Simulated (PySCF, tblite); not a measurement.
**BH₅O₃Si, a small molecule taken as a stand-in for a surface group (hydroxylated Si): NMR shifts, core binding energies and electronic excitations**

Wanted: the NMR shifts, core binding energies and electronic excitations for `B[Si](O)(O)O`.

Computed with tblite 0.8.0 and PySCF 2.14.0; each step states its level. No surroundings beyond the atoms listed, unless a continuum is named. Atoms count from 0, parts from 1.

## 1. Starting point

10 atoms, charge 0, multiplicity 1; geometry: distance geometry start.

## 2. Geometry optimisation with GFN2-xTB

What the job is given:

```
{"job": {"kind": "relax", "xc": "GFN2-xTB", "basis": "xTB"}, "charge": 0, "multiplicity": 1}
O     -0.459462    -2.650749     1.750002
Si    -0.436668    -1.884054     0.161152
O     -1.583672    -2.695900    -0.908138
O     -0.887823    -0.179581     0.317442
B      1.345219    -2.022752    -0.589043
H     -0.182267    -2.196850     2.576918
H     -2.355358    -2.292372    -1.305517
H     -1.653868     0.243276    -0.115220
H      2.012711    -2.861727    -0.174357
H      1.901357    -1.023823    -0.807513
```

With the program's defaults for keys left out, this is: GFN2-xTB geometry optimisation, gas phase.

The run is started by

```
OMP_NUM_THREADS=1 python cluster_run.py task.json out
```

This one command runs all jobs of the session in turn.

The log of the run:

```text
step      E/eV     max force
  0    -483.95716    2.212
  1    -484.23151    1.697
  2    -484.53713    2.238
  3    -484.60643    0.774
  4    -484.64502    0.530
  5    -484.70513    0.697
  6    -484.72585    0.492
  7    -484.75354    0.362
  8    -484.76731    0.404
  9    -484.78310    0.379
 10    -484.79075    0.237
 11    -484.79779    0.249
 12    -484.80510    0.231
 13    -484.81218    0.256
 14    -484.81825    0.275
 15    -484.82551    0.339
 16    -484.83647    0.405
 17    -484.84801    0.393
 18    -484.85856    0.231
 19    -484.86531    0.411
 20    -484.86967    0.638
 21    -484.87878    0.345
 22    -484.88941    0.500
 23    -484.89677    0.452
 24    -484.90323    0.432
 25    -484.91079    0.244
 26    -484.91709    0.412
 27    -484.92540    0.157
 28    -484.93029    0.211
 29    -484.93395    0.241
 30    -484.93999    0.268
 31    -484.95260    0.408
 32    -484.95911    0.596
 33    -484.96938    0.240
 34    -484.97312    0.141
 35    -484.97507    0.139
 36    -484.97677    0.190
 37    -484.98117    0.237
 38    -484.98585    0.274
 39    -484.99065    0.196
 40    -484.99338    0.192
 41    -484.99392    0.200
 42    -484.99478    0.068
 43    -484.99521    0.068
 44    -484.99682    0.105
 45    -484.99759    0.093
 46    -484.99841    0.071
 47    -484.99896    0.064
 48    -484.99967    0.064
 49    -485.00031    0.069
 50    -485.00074    0.047
 51    -485.00095    0.035
 52    -485.00108    0.042
 53    -485.00121    0.031
 54    -485.00132    0.035
 55    -485.00143    0.041
 56    -485.00159    0.044
 57    -485.00190    0.055
 58    -485.00234    0.054
 59    -485.00272    0.038
 60    -485.00287    0.020
 61    -485.00291    0.016
 62    -485.00294    0.015
 63    -485.00299    0.018
 64    -485.00309    0.026
 65    -485.00321    0.037
 66    -485.00332    0.037
 67    -485.00340    0.028
 68    -485.00346    0.033
 69    -485.00353    0.035
 70    -485.00366    0.045
 71    -485.00387    0.057
 72    -485.00407    0.062
 73    -485.00418    0.021
 74    -485.00422    0.020
 75    -485.00423    0.013
 76    -485.00424    0.013
 77    -485.00431    0.014
 78    -485.00439    0.023
 79    -485.00456    0.028
 80    -485.00471    0.021
 81    -485.00478    0.019
 82    -485.00483    0.018
 83    -485.00486    0.028
 84    -485.00490    0.039
 85    -485.00496    0.045
 86    -485.00503    0.034
 87    -485.00508    0.014
 88    -485.00511    0.013
 89    -485.00513    0.019
 90    -485.00515    0.019
 91    -485.00516    0.014
 92    -485.00518    0.012
 93    -485.00523    0.023
 94    -485.00531    0.038
 95    -485.00545    0.051
 96    -485.00562    0.047
 97    -485.00573    0.030
 98    -485.00571    0.039
 99    -485.00578    0.016
100    -485.00579    0.010
101    -485.00581    0.014
102    -485.00584    0.016
103    -485.00586    0.012
104    -485.00588    0.012
105    -485.00590    0.012
106    -485.00593    0.020
107    -485.00600    0.026
108    -485.00613    0.026
109    -485.00624    0.039
110    -485.00631    0.023
111    -485.00638    0.047
112    -485.00643    0.022
113    -485.00647    0.016
114    -485.00650    0.021
115    -485.00652    0.020
116    -485.00654    0.012
117    -485.00655    0.009
118    -485.00657    0.006
```

Along the way:

```csv
step,energy from step 0 (eV),largest force (eV/Å)
0,0.0000,2.2125
4,-0.6879,0.5305
8,-0.8102,0.4041
12,-0.8479,0.2308
16,-0.8793,0.4050
20,-0.9125,0.6377
24,-0.9461,0.4312
28,-0.9731,0.2120
32,-1.0020,0.5961
36,-1.0196,0.1905
40,-1.0362,0.1916
44,-1.0397,0.1053
48,-1.0425,0.0634
52,-1.0439,0.0413
56,-1.0444,0.0435
60,-1.0457,0.0203
64,-1.0459,0.0254
68,-1.0463,0.0332
72,-1.0469,0.0621
76,-1.0471,0.0130
80,-1.0476,0.0214
84,-1.0477,0.0388
88,-1.0480,0.0133
92,-1.0480,0.0120
96,-1.0485,0.0461
100,-1.0486,0.0109
104,-1.0487,0.0112
108,-1.0490,0.0267
112,-1.0493,0.0218
116,-1.0494,0.0121
118,-1.0494,0.0058
```

Close pairs (by a distance rule), those that changed most:

| bond | before (Å) | after (Å) | change (Å) |
| --- | --- | --- | --- |
| Si1–O2 | 1.766 | 1.637 | -0.128 |
| O0–Si1 | 1.764 | 1.640 | -0.124 |
| Si1–O3 | 1.770 | 1.657 | -0.114 |
| O0–H5 | 0.983 | 0.952 | -0.031 |
| O3–H7 | 0.976 | 0.952 | -0.024 |
| B4–H8 | 1.150 | 1.168 | +0.019 |
| Si1–B4 | 1.938 | 1.954 | +0.016 |
| B4–H9 | 1.164 | 1.169 | +0.005 |

## 3. Relaxing the molecule at PBE0-D3(BJ)/def2-SVP

What the job is given:

```
{"job": {"xc": "PBE0", "basis": "def2-SVP", "d3": "d3bj", "grid": 2, "kind": "geom", "shake": 0.01}, "charge": 0, "multiplicity": 1}
O     -0.555139    -0.932680     1.448028
Si    -0.235330    -0.058335     0.084637
O     -1.191001    -0.704892    -1.094302
O     -0.704329     1.470083     0.496569
B      1.598709    -0.131764    -0.602957
H     -0.438292    -0.493768     2.289789
H     -2.027914    -1.038406    -0.863675
H     -0.756056     2.152302    -0.171175
H      2.389316    -0.866071    -0.144362
H      1.961588     0.577947    -1.441078
```

The log of the run:

```text
step   0  E = -542.43146451  max force = 0.033639
step   1  E = -542.43626351  max force = 0.003268
step   2  E = -542.43637390  max force = 0.001240
step   3  E = -542.43644665  max force = 0.001009
step   4  E = -542.43649259  max force = 0.001196
step   5  E = -542.43651812  max force = 0.000752
step   6  E = -542.43652892  max force = 0.000495
step   7  E = -542.43653635  max force = 0.000483
step   8  E = -542.43654189  max force = 0.000401
optimisation converged
```

Wall time 32 s (1 thread of Arm Neoverse V2, shared host); peak memory 0.52 GiB.

The steps of the relaxation:

```
step  energy from step 0 (eV)  largest force component (eV/Å)
   0                   0.0000                          1.7298
   1                  -0.1306                          0.1680
   2                  -0.1336                          0.0638
   3                  -0.1356                          0.0519
   4                  -0.1368                          0.0615
   5                  -0.1375                          0.0387
   6                  -0.1378                          0.0255
   7                  -0.1380                          0.0248
   8                  -0.1382                          0.0206
```

Distances of close pairs at the start and the end, largest changes first:

```
  bond  before (Å)  after (Å)  change (Å)
 B4–H9       1.157      1.210      +0.053
Si1–B4       1.960      2.002      +0.042
 B4–H8       1.172      1.208      +0.036
 O2–H6       0.930      0.964      +0.034
Si1–O3       1.651      1.670      +0.019
Si1–O2       1.650      1.658      +0.008
O0–Si1       1.651      1.659      +0.008
 O3–H7       0.956      0.962      +0.006
```

The next job starts from the end point, and lists it.

```csv
at the end point,value
point group (found at 0.08 Å tolerance),C1
"rotational constants (GHz, main isotopes)","3.997, 3.618, 3.370"
dipole moment (D),1.32
```

## 4. Shielding tensors: PBE0/pcSseg-2

What the job is given:

```
{"job": {"kind": "nmr", "xc": "PBE0", "basis": "pcSseg-2"}, "charge": 0, "multiplicity": 1}
O     -0.634261    -0.972018     1.467592
Si    -0.273299    -0.097962     0.104533
O     -1.197370    -0.705109    -1.130511
O     -0.652255     1.469465     0.540009
B      1.605798    -0.166678    -0.584022
H     -0.699352    -0.456778     2.277068
H     -2.042455    -1.084190    -0.864985
H     -0.478322     2.147835    -0.118899
H      2.467520    -0.876585    -0.122290
H      1.921059     0.540850    -1.513464
```

With the program's defaults for keys left out, this is: GIAO PBE0/pcSseg-2 NMR shielding, non-relativistic, gas phase.

The log of the run:

```text
coarse grid: 9072 points
cycle   1  E = -542.6395928676  dE =  4.841e-01  |g| = 1.158e+00  |ddm| = 2.235e+00
cycle   2  E = -542.2882752165  dE =  3.513e-01  |g| = 1.789e+00  |ddm| = 1.608e+00
cycle   3  E = -542.8693335449  dE = -5.811e-01  |g| = 9.420e-02  |ddm| = 1.127e+00
cycle   4  E = -542.8710806591  dE = -1.747e-03  |g| = 4.510e-02  |ddm| = 1.003e-01
cycle   5  E = -542.8714287533  dE = -3.481e-04  |g| = 1.932e-02  |ddm| = 3.344e-02
cycle   6  E = -542.8714931039  dE = -6.435e-05  |g| = 2.240e-03  |ddm| = 1.072e-02
cycle   7  E = -542.8714943533  dE = -1.249e-06  |g| = 6.307e-04  |ddm| = 2.253e-03
final grid: 83624 points
cycle   8  E = -542.8670906955  dE = -6.822e-05  |g| = 5.708e-03  |ddm| = 1.915e-02
cycle   9  E = -542.8670858942  dE =  4.801e-06  |g| = 7.726e-03  |ddm| = 6.937e-03
cycle  10  E = -542.8670965095  dE = -1.062e-05  |g| = 6.564e-04  |ddm| = 3.976e-03
cycle  11  E = -542.8670965883  dE = -7.875e-08  |g| = 1.670e-04  |ddm| = 5.208e-04
cycle  12  E = -542.8670965964  dE = -8.153e-09  |g| = 5.683e-05  |ddm| = 1.684e-04
cycle  13  E = -542.8670965969  dE = -4.848e-10  |g| = 1.961e-05  |ddm| = 3.700e-05
converged SCF energy = -542.8670965969

GIAO shielding tensors (ppm)
atom      isotropic    diamagn.    paramagn.     s11        s22        s33       span
  0 O      272.981     386.205    -113.224    246.473    250.020    322.452     75.979
  1 Si     379.565     875.100    -495.536    332.409    375.360    430.925     98.516
  2 O      259.830     387.730    -127.900    215.738    257.717    306.034     90.296
  3 O      251.539     388.011    -136.472    212.499    241.480    300.639     88.140
  4 B      -13.962     194.922    -208.884   -120.858    -64.777    143.748    264.606
  5 H       29.421      31.293      -1.873     21.761     24.895     41.607     19.845
  6 H       29.288      30.754      -1.466     22.264     24.408     41.191     18.928
  7 H       29.595      31.979      -2.384     22.031     24.128     42.626     20.595
  8 H       21.506      29.278      -7.772     10.105     26.761     27.651     17.546
  9 H       21.664      29.699      -8.035      9.860     27.113     28.019     18.159
```

Run time: 21 s. Hardware: 1 thread of Arm Neoverse V2, shared host; peak memory 1 GiB.

The references, computed at this level on geometries of the same kind, shield at (ppm): $^{1}$H TMS 31.25, $^{29}$Si TMS 341.3, $^{17}$O H2O 328.2, $^{11}$B BF3·OEt2 99.1. Their shielding less the atom's gives the shift. The references are single molecules in the gas phase, so shifts against H2O, NH3, PH3, H3PO4 or CFCl3 are not on the usual liquid scales and can be off by tens of ppm.

```csv
atoms,environment,σ (ppm),δ (ppm)
H8,hydrogen on a boron bonded to Si,21.51,9.74
H9,hydrogen on a boron bonded to Si,21.66,9.58
H6,hydrogen on an oxygen bonded to Si,29.29,1.96
H5,hydrogen on an oxygen bonded to Si,29.42,1.82
H7,hydrogen on an oxygen bonded to Si,29.59,1.65
O3,"oxygen bonded to Si, H",251.5,76.6
O2,"oxygen bonded to Si, H",259.8,68.3
O0,"oxygen bonded to Si, H",273.0,55.2
Si1,"silicon bonded to B, 3 O",379.6,-38.3
B4,"boron bonded to Si, 2 H",-14.0,113.0
```

Charges from the same density, by scheme (e):

```csv
atoms,Mulliken,IAO,Hirshfeld,ESP fit
O0,-0.54,-0.81,-0.32,-0.73
Si1,1.04,1.51,0.46,0.86
O2,-0.53,-0.81,-0.32,-0.71
O3,-0.54,-0.82,-0.32,-0.72
B4,-0.03,-0.27,0.09,0.20
```

Mayer bond orders: O0–Si1 1.01, Si1–O2 1.02, Si1–O3 0.98, Si1–B4 0.99.

(Part 1 of 2 ends here.)
